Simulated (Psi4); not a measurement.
**SbClF (SMILES [F][Sb][Cl]): UBP86/def2-TZVPD (core potential, sweep point 4)**

Aim: the vertical ionisation energy of SbClF at UBP86/def2-TZVPD (core potential, sweep point 4), from 2 runs. 

The calculation is run with Psi4 1.11.

## Step 1: The molecule

The species is SbClF (3 atoms), meant as a doublet with charge 0. As SMILES, `[F][Sb][Cl]`. Geometry: relaxed at PBE0-D4/def2-TZVP.

Bond lengths: F1–Sb2 1.911 Å, Sb2–Cl3 2.329 Å. Angles: F1–Sb2–Cl3 96.7°.

## Step 2: A single-point energy at UBP86/def2-TZVPD (core potential, sweep point 4)

The input, job.dat:

```
memory 1.6 GB

molecule system {
  0 2
  F     -0.878700     1.231800    -0.347600
  Sb    -0.600900    -0.658300    -0.367200
  Cl     1.468700    -0.638200     0.701500
  symmetry c1
}

set basis def2-TZVPD
set reference uks
set puream true
set scf_type pk
set dft_radial_points 99
set dft_spherical_points 590
set maxiter 150

energy('bp86')
print_variables()
```

On the command line:

```bash
$ psi4 -i job.dat -o job.out -n 1
```

job.out:

```text
[...]
    !!!  WARNING: ECP capability is in beta. Please check occupations closely.  !!!
[...]
  Running in c1 symmetry.
[...]
  Nuclear repulsion =  171.629092797369196
[...]
  Multiplicity = 2
[...]
  Nalpha       = 25
  Nbeta        = 24
[...]
    Number of basis functions: 142
[...]
   @UKS iter   1:  -799.71371669898394   -5.53096e-01   9.15312e-03 DIIS/ADIIS
[...]
   @UKS iter  11:  -800.58675768961234   -4.24411e-08   3.64598e-07 DIIS
[...]
   @S^2 Observed:                7.521288065E-01
[...]
    Orbital Energies [Eh]
    ---------------------
    Alpha Occupied:
       1A   -100.723241     2A    -24.267129     3A     -9.188368
       4A     -7.008241     5A     -7.002909     6A     -7.002384
       7A     -5.561091     8A     -3.830271     9A     -3.827771
      10A     -3.825507    11A     -1.276269    12A     -1.269318
      13A     -1.267072    14A     -1.265983    15A     -1.264999
      16A     -1.055100    17A     -0.758147    18A     -0.535847
      19A     -0.395252    20A     -0.371301    21A     -0.370286
      22A     -0.318796    23A     -0.312161    24A     -0.300995
      25A     -0.193605
    Alpha Virtual:
[...]
  @UKS Final Energy:  -800.58675768961234
   => Energetics <=
    Nuclear Repulsion Energy =            171.6290927973691964
    One-Electron Energy =               -1537.1253651989363789
    Two-Electron Energy =                 623.2089539739827160
    DFT Exchange-Correlation Energy =     -58.2994392620278674
    Empirical Dispersion Energy =           0.0000000000000000
    VV10 Nonlocal Energy =                  0.0000000000000000
    Total Energy =                       -800.5867576896123410
[...]
 Multipole Moments:
 ------------------------------------------------------------------------------------
     Multipole            Electronic (a.u.)      Nuclear  (a.u.)        Total (a.u.)
 ------------------------------------------------------------------------------------
 L = 1.  Multiply by 2.5417464519 to convert [e a0] to [Debye]
 Dipole X            :        -30.6579560           30.0452313           -0.6127248
 Dipole Y            :        -14.2716191           13.4444809           -0.8271381
 Dipole Z            :          0.0000017           -0.0000000            0.0000017
 Magnitude           :                                                    1.0293634
[...]
```

Wall time 14 s (1 thread of Intel Xeon 6975P-C (Granite Rapids), shared host); peak memory 1.1 GiB.

## Step 3: The singlet cation at the same level

The input, job.inp:

```
memory 1.6 GB

molecule system {
  1 1
  F     -0.878700     1.231800    -0.347600
  Sb    -0.600900    -0.658300    -0.367200
  Cl     1.468700    -0.638200     0.701500
  units angstrom
  symmetry c1
}

set {
  puream               true
  scf_type             pk
  dft_radial_points    99
  dft_spherical_points 590
}

energy("bp86/def2-TZVPD")
```

On the command line:

```bash
$ psi4 job.inp job.out -n 1
```

job.out:

```text
[...]
    !!!  WARNING: ECP capability is in beta. Please check occupations closely.  !!!
[...]
  Running in c1 symmetry.
[...]
  Nuclear repulsion =  171.629092797369196
[...]
  Multiplicity = 1
[...]
  Nalpha       = 24
  Nbeta        = 24
[...]
    Number of basis functions: 142
[...]
   @RKS iter   1:  -799.31326855954319   -1.52648e-01   9.51259e-03 DIIS/ADIIS
[...]
   @RKS iter  13:  -800.27716293605613   -1.24387e-08   1.23760e-07 DIIS
[...]
    Orbital Energies [Eh]
    ---------------------
    Doubly Occupied:
       1A   -100.967195     2A    -24.508377     3A     -9.429848
       4A     -7.249885     5A     -7.246050     6A     -7.242596
       7A     -5.845070     8A     -4.117481     9A     -4.110053
      10A     -4.107658    11A     -1.556577    12A     -1.552190
      13A     -1.550262    14A     -1.549519    15A     -1.544233
      16A     -1.288889    17A     -0.990011    18A     -0.781655
      19A     -0.627410    20A     -0.600514    21A     -0.599617
      22A     -0.550443    23A     -0.538300    24A     -0.522793
[...]
  @RKS Final Energy:  -800.27716293605613
   => Energetics <=
    Nuclear Repulsion Energy =            171.6290927973691964
    One-Electron Energy =               -1524.6843532119230531
    Two-Electron Energy =                 610.7632088036214100
    DFT Exchange-Correlation Energy =     -57.9851113251236470
    Empirical Dispersion Energy =           0.0000000000000000
    VV10 Nonlocal Energy =                  0.0000000000000000
    Total Energy =                       -800.2771629360561292
[...]
 Multipole Moments:
 ------------------------------------------------------------------------------------
     Multipole            Electronic (a.u.)      Nuclear  (a.u.)        Total (a.u.)
 ------------------------------------------------------------------------------------
 L = 1.  Multiply by 2.5417464519 to convert [e a0] to [Debye]
 Dipole X            :        -30.4992709           30.0452313           -0.4540397
 Dipole Y            :        -14.4644072           13.4444809           -1.0199263
 Dipole Z            :         -0.0000075           -0.0000000           -0.0000075
 Magnitude           :                                                    1.1164236
[...]
```

Wall time 12 s (1 thread of Intel Xeon 6975P-C (Granite Rapids), shared host); peak memory 1.1 GiB.

## Step 4: Summary of results

At UBP86/def2-TZVPD (core potential, sweep point 4):

```
                                          quantity          value
                       doublet SbClF: total energy  -800.58676 Eh
                      doublet SbClF: dipole moment         2.62 D
 doublet SbClF: HOMO energy (highest over α and β)       -5.27 eV
  doublet SbClF: LUMO energy (lowest over α and β)       -4.15 eV
                               doublet SbClF: ⟨S²⟩          0.752
                      singlet cation: total energy  -800.27716 Eh
                       singlet cation: HOMO energy      -14.23 eV
                       singlet cation: LUMO energy      -11.55 eV
                     singlet cation: HOMO–LUMO gap        2.68 eV
vertical ionisation energy (to the singlet cation)       8.425 eV
```

The vertical ionisation energy comes to 8.42 eV (194 kcal/mol). Only the singlet of the ionised species was computed; a triplet could lie lower.
